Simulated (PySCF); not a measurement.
# VBr4 (-2): ligand-field states, part 3 of 3

PySCF 2.14.0. Atoms count from 0. The steps go on from the part before.

## Step 8: Ligand-field states: state-averaged CASSCF (angle to the S4 axis at 80°) in water

What the job is given:

```
{"job": {"kind": "lf", "basis": {"metal": "x2c-TZVPall", "ligand": "x2c-SVPall"}, "nevpt": true, "solvent": "water", "reuse": true}, "charge": -2, "metal": "V", "open_shell": "d3"}
V      0.000000     0.000000     0.000000
Br     1.761802     1.761802     0.439330
Br    -1.761802    -1.761802     0.439330
Br    -1.761802     1.761802    -0.439330
Br     1.761802    -1.761802    -0.439330
```

Level: state-averaged CASSCF of the metal d shell, SC-NEVPT2 on the averaged canonical orbitals, state-interaction spin-orbit coupling.

What it wrote:

```text
basis functions 176, electrons 165, active (3e, 5o)
start from the orbitals of the previous structure
stage 1: DIIS on the effective Fock matrix, level shift 0.30
cycle   1  E = -11363.0629061088  dE = -1.136e+04  max|g| = 1.564e+00
cycle   2  E = -11364.4265331726  dE = -1.364e+00  max|g| = 4.487e-01
cycle   3  E = -11364.5602433294  dE = -1.337e-01  max|g| = 1.228e-01
cycle   4  E = -11364.5809132881  dE = -2.067e-02  max|g| = 7.559e-02
cycle   5  E = -11364.5911706356  dE = -1.026e-02  max|g| = 4.038e-02
cycle   6  E = -11364.5934505991  dE = -2.280e-03  max|g| = 2.865e-02
cycle   7  E = -11364.5942746206  dE = -8.240e-04  max|g| = 1.911e-02
cycle   8  E = -11364.5945653060  dE = -2.907e-04  max|g| = 1.134e-02
cycle   9  E = -11364.5946573329  dE = -9.203e-05  max|g| = 6.980e-03
cycle  10  E = -11364.5946824520  dE = -2.512e-05  max|g| = 4.179e-03
...
cycle  34  E = -11364.5947056978  dE = -2.829e-09  max|g| = 1.644e-04
cycle  35  E = -11364.5947056975  dE =  2.619e-10  max|g| = 1.800e-04
cycle  36  E = -11364.5947056970  dE =  5.348e-10  max|g| = 1.802e-04
cycle  37  E = -11364.5947056957  dE =  1.281e-09  max|g| = 1.822e-04
cycle  38  E = -11364.5947056946  dE =  1.055e-09  max|g| = 1.807e-04
cycle  39  E = -11364.5947057090  dE = -1.441e-08  max|g| = 6.556e-05
cycle  40  E = -11364.5947057073  dE =  1.730e-09  max|g| = 7.501e-05
stage 2: quasi-Newton rotations from the point of smallest gradient
cycle  42  E = -11364.5947057159  dE = -6.850e-09  max|g| = 1.852e-05
cycle  43  E = -11364.5947057163  dE = -4.493e-10  max|g| = 1.365e-05
cycle  44  E = -11364.5947057165  dE = -1.055e-10  max|g| = 1.087e-06
converged average energy = -11364.5947057165

 mult deg   label        CASSCF/cm-1   NEVPT2/cm-1
   4   2   4E                  0.0           0.0
   4   1   4B2               387.1        1184.1
   4   1   4A2              3816.9        3632.6
   4   2   4E               8141.2        9678.7
   2   1   2B1             13309.2       10857.2
   4   1   4B1              9068.1       11300.9
   2   2   2E              13880.5       12098.0
   2   1   2A1             14421.4       13125.3
   2   2   2E              15121.1       13825.2
   2   1   2A1             15874.1       14277.6
   4   1   4A2             15382.3       14339.3
   2   1   2B2             15406.7       14494.1
   2   1   2A2             15829.4       14719.0
   2   1   2B1             18017.1       15545.9
   2   2   2E              17802.2       16059.4
   2   2   2E              18955.7       16633.0
   2   1   2A2             18212.4       16728.8
   2   1   2B2             20446.4       18024.7
   2   1   2B2             22867.4       21089.3
   4   2   4E              21992.4       21299.3
   2   2   2E              24117.5       23230.4
   2   1   2A2             24276.3       23805.2
   2   1   2A1             24538.0       23945.8
   2   1   2B1             24691.8       23998.2
   2   2   2E              25337.8       24792.3
   2   1   2A2             26630.2       26480.6
   2   2   2E              31061.9       30157.7
   2   1   2B1             34736.4       30620.8
   2   1   2A1             31654.2       30827.7
   2   2   2E              36011.3       32619.4
   2   1   2A2             36037.6       32869.9
   2   1   2B2             37355.2       34477.4
   2   2   2E              38771.1       35951.6
   2   1   2A1             50201.2       43230.3
   2   2   2E              54327.0       48503.7
   2   1   2B2             58525.8       51666.0
   2   1   2B1             63377.8       58109.9

spin-orbit levels / cm-1
      0.00  x2  4E 0.99
     72.82  x2  4E 0.99
    142.64  x2  4E 0.99
    221.17  x2  4E 1.00
   1312.38  x2  4B2 0.99
   1327.18  x2  4B2 0.98
   3751.19  x2  4A2 1.00
   3753.72  x2  4A2 1.00
   9748.69  x2  4E 0.99
   9779.80  x2  4E 1.00
   9797.49  x2  4E 0.99
   9831.06  x2  4E 1.00
  10974.18  x2  2B1 0.99
  11430.44  x2  4B1 0.99
  11441.58  x2  4B1 0.98
  12208.02  x2  2E 1.00
  12221.45  x2  2E 0.99
  13221.68  x2  2A1 0.97
  13899.36  x2  2E 0.97
  13990.05  x2  2E 0.94
  14358.07  x2  2A1 0.70 4A2 0.29
  14454.85  x2  4A2 0.98
  14504.78  x2  4A2 0.70 2A1 0.28
  14635.60  x2  2B2 0.97
  14855.85  x2  2A2 0.97
  15620.94  x2  2B1 0.90 2E 0.08
  16174.33  x2  2E 0.91 2B1 0.08
  16240.48  x2  2E 0.98
  16749.24  x2  2E 0.99
  16781.93  x2  2E 0.98
```

Run time: 61 s. Hardware: 1 thread of Arm Neoverse N1, shared host; peak memory 0.55 GiB.

From this job:

```
             quantity     value
spin-orbit constant ζ  140 cm⁻¹
```

Powder susceptibility:

```
T (K)  χT (cm³ K/mol)  μ(eff)
    2           0.378    1.74
   20           0.571    2.14
  100           1.212    3.11
  300           1.793    3.79
```

## Step 9: Ligand-field states: state-averaged CASSCF (angle to the S4 axis at 90°) in water

What the job is given:

```
{"job": {"kind": "lf", "basis": {"metal": "x2c-TZVPall", "ligand": "x2c-SVPall"}, "nevpt": true, "solvent": "water", "reuse": true}, "charge": -2, "metal": "V", "open_shell": "d3"}
V      0.000000     0.000000     0.000000
Br     1.788980     1.788980     0.000000
Br    -1.788980    -1.788980     0.000000
Br    -1.788980     1.788980     0.000000
Br     1.788980    -1.788980     0.000000
```

With the program's defaults for keys left out, this is: state-averaged CASSCF of the metal d shell, SC-NEVPT2 on the averaged canonical orbitals, state-interaction spin-orbit coupling.

What it wrote:

```text
basis functions 176, electrons 165, active (3e, 5o)
start from the orbitals of the previous structure
stage 1: DIIS on the effective Fock matrix, level shift 0.30
cycle   1  E = -11362.2791578012  dE = -1.136e+04  max|g| = 2.122e+00
cycle   2  E = -11364.3265345652  dE = -2.047e+00  max|g| = 6.349e-01
cycle   3  E = -11364.5308099979  dE = -2.043e-01  max|g| = 1.844e-01
cycle   4  E = -11364.5617277897  dE = -3.092e-02  max|g| = 9.181e-02
cycle   5  E = -11364.5796079353  dE = -1.788e-02  max|g| = 5.877e-02
cycle   6  E = -11364.5836727825  dE = -4.065e-03  max|g| = 3.690e-02
cycle   7  E = -11364.5854655381  dE = -1.793e-03  max|g| = 2.183e-02
cycle   8  E = -11364.5860069398  dE = -5.414e-04  max|g| = 1.668e-02
cycle   9  E = -11364.5862095792  dE = -2.026e-04  max|g| = 1.191e-02
cycle  10  E = -11364.5863080682  dE = -9.849e-05  max|g| = 9.588e-03
...
cycle  33  E = -11364.5863799789  dE = -9.040e-10  max|g| = 2.216e-04
cycle  34  E = -11364.5863799784  dE =  4.420e-10  max|g| = 2.269e-04
cycle  35  E = -11364.5863799967  dE = -1.823e-08  max|g| = 8.529e-05
cycle  36  E = -11364.5863800032  dE = -6.557e-09  max|g| = 4.734e-05
cycle  37  E = -11364.5863800058  dE = -2.598e-09  max|g| = 2.890e-05
cycle  38  E = -11364.5863800065  dE = -6.239e-10  max|g| = 2.558e-05
cycle  39  E = -11364.5863800068  dE = -3.256e-10  max|g| = 3.201e-05
cycle  40  E = -11364.5863800070  dE = -2.274e-10  max|g| = 3.337e-05
stage 2: quasi-Newton rotations from the point of smallest gradient
cycle  42  E = -11364.5863800077  dE = -1.266e-09  max|g| = 1.133e-05
cycle  43  E = -11364.5863800078  dE = -1.146e-10  max|g| = 7.153e-06
converged average energy = -11364.5863800078

 mult deg   label        CASSCF/cm-1   NEVPT2/cm-1
   4   2   4Eg                 0.0           0.0
   4   1   4B1g              166.3        1097.1
   4   1   4A2g             3665.7        3287.3
   2   1   2B2g            13363.5       10803.1
   4   2   4Eg              9091.3       10932.9
   2   2   2Eg             13766.3       11929.4
   4   1   4B2g             9850.6       12475.1
   2   1   2A1g            14385.2       13197.4
   2   2   2Eg             15121.2       13953.8
   2   1   2A2g            15455.8       14342.3
   2   1   2B1g            15292.1       14473.3
   2   1   2A1g            16131.0       14563.3
   2   1   2B2g            17663.7       15153.2
   2   2   2Eg             17381.6       15677.5
   4   1   4A2g            16396.2       15857.9
   2   2   2Eg             18970.3       16517.3
   2   1   2A2g            18097.7       16657.0
   2   1   2B1g            20089.1       17554.5
   2   1   2B1g            23659.4       22221.4
   4   2   4Eg             23263.0       22981.9
   2   2   2Eg             24909.5       24247.0
   2   1   2A1g            25152.9       24763.4
   2   1   2B2g            25282.0       24870.7
   2   1   2A2g            25438.9       25340.5
   2   2   2Eg             26262.4       26033.5
   2   1   2A2g            27882.2       28076.2
   2   1   2B2g            35025.7       31047.7
   2   2   2Eg             32289.7       31321.8
   2   1   2A1g            33347.9       32578.4
   2   2   2Eg             36839.1       33902.8
   2   1   2A2g            37027.0       34233.0
   2   1   2B1g            38393.3       35891.2
   2   2   2Eg             40057.1       37670.3
   2   1   2A1g            50920.0       44673.2
   2   2   2Eg             55759.2       50755.4
   2   1   2B1g            60134.1       53690.1
   2   1   2B2g            66219.5       61724.7

spin-orbit levels / cm-1
      0.00  x2  4Eg 0.99
     76.00  x2  4Eg 0.99
    149.16  x2  4Eg 0.99
    232.51  x2  4Eg 1.00
   1232.57  x2  4B1g 0.99
   1247.95  x2  4B1g 0.98
   3412.49  x2  4A2g 1.00
   3416.34  x2  4A2g 1.00
  10911.18  x2  2B2g 0.89 4Eg 0.10
  11003.22  x2  4Eg 0.96
  11046.36  x2  4Eg 0.92 2B2g 0.08
  11057.86  x2  4Eg 0.99
  11097.56  x2  4Eg 1.00
  12048.18  x2  2Eg 1.00
  12057.33  x2  2Eg 0.99
  12608.92  x2  4B2g 0.99
  12620.19  x2  4B2g 0.98
  13301.37  x2  2A1g 0.97
  14031.50  x2  2Eg 0.96
  14117.80  x2  2Eg 0.91 2A2g 0.06
  14483.33  x2  2A2g 0.89 2A1g 0.06 2Eg 0.04
  14621.15  x2  2B1g 0.95
  14704.28  x2  2A1g 0.93 2A2g 0.05
  15244.48  x2  2B2g 0.90 2Eg 0.07
  15747.76  x2  2Eg 0.79 4A2g 0.13 2B2g 0.07
  15847.07  x2  2Eg 0.86 4A2g 0.12
  16007.11  x2  4A2g 0.86 2Eg 0.12
  16011.05  x2  4A2g 0.84 2Eg 0.14
  16639.31  x2  2Eg 0.98
  16688.98  x2  2Eg 0.97
```

Wall time 59 s (1 thread of Arm Neoverse N1, shared host); peak memory 0.56 GiB.

Key values:

```
             quantity     value
spin-orbit constant ζ  141 cm⁻¹
```

Powder susceptibility:

```
T (K)  χT (cm³ K/mol)  μ(eff)
    2           0.380    1.74
   20           0.561    2.12
  100           1.180    3.07
  300           1.775    3.77
```

## Step 10: Ligand field across the series

From the NEVPT2 states (cm⁻¹; the spread is that of the fitted one-electron ligand-field levels):

```
step                     setting  ground state    next state  orbital spread  Racah B    ζ  μ(eff), 300 K
   2                    as given           4T1   4T2 at 2745            3018      690  135           3.87
   3  angle to the S4 axis at 45           4A2    4E at 2710            4772      692  136           3.86
   4  angle to the S4 axis at 50           4A2    4E at 1394            3896      691  135           3.86
   5  angle to the S4 axis at 60            4E   4A2 at 1598            4842      692  135           3.86
   6  angle to the S4 axis at 65            4E   4B2 at 1830            6816      702  136           3.85
   7  angle to the S4 axis at 72            4E   4B2 at 1442            9726      732  137           3.82
   8  angle to the S4 axis at 80            4E   4B2 at 1184           12827      769  140           3.79
   9  angle to the S4 axis at 90           4Eg  4B1g at 1097           14636      786  141           3.77
```

## Step 11: Outcome

What follows sums up all 3 parts.

```
                                                         quantity       value
   spin-orbit constant ζ (step 2, state-averaged CASSCF in water)    135 cm⁻¹
ground multiplicity, μ(eff) at 300 K (step 2, 4 donors at 2.53 Å)  4, 3.87 μB
ground multiplicity, μ(eff) at 300 K (step 3, 4 donors at 2.53 Å)  4, 3.86 μB
ground multiplicity, μ(eff) at 300 K (step 4, 4 donors at 2.53 Å)  4, 3.86 μB
ground multiplicity, μ(eff) at 300 K (step 5, 4 donors at 2.53 Å)  4, 3.86 μB
ground multiplicity, μ(eff) at 300 K (step 6, 4 donors at 2.53 Å)  4, 3.85 μB
ground multiplicity, μ(eff) at 300 K (step 7, 4 donors at 2.53 Å)  4, 3.82 μB
ground multiplicity, μ(eff) at 300 K (step 8, 4 donors at 2.53 Å)  4, 3.79 μB
ground multiplicity, μ(eff) at 300 K (step 9, 4 donors at 2.53 Å)  4, 3.77 μB
```

In words: In step 2, χT goes from 0.34 at 2 K to 1.88 cm³ K/mol at 300 K, as higher levels fill or mix in. The spread of the ligand-field levels runs from 3018 cm⁻¹ (as given) to 14636 cm⁻¹ (angle to the S4 axis at 90); μ(eff) at 300 K: 3.77 to 3.87 μB.
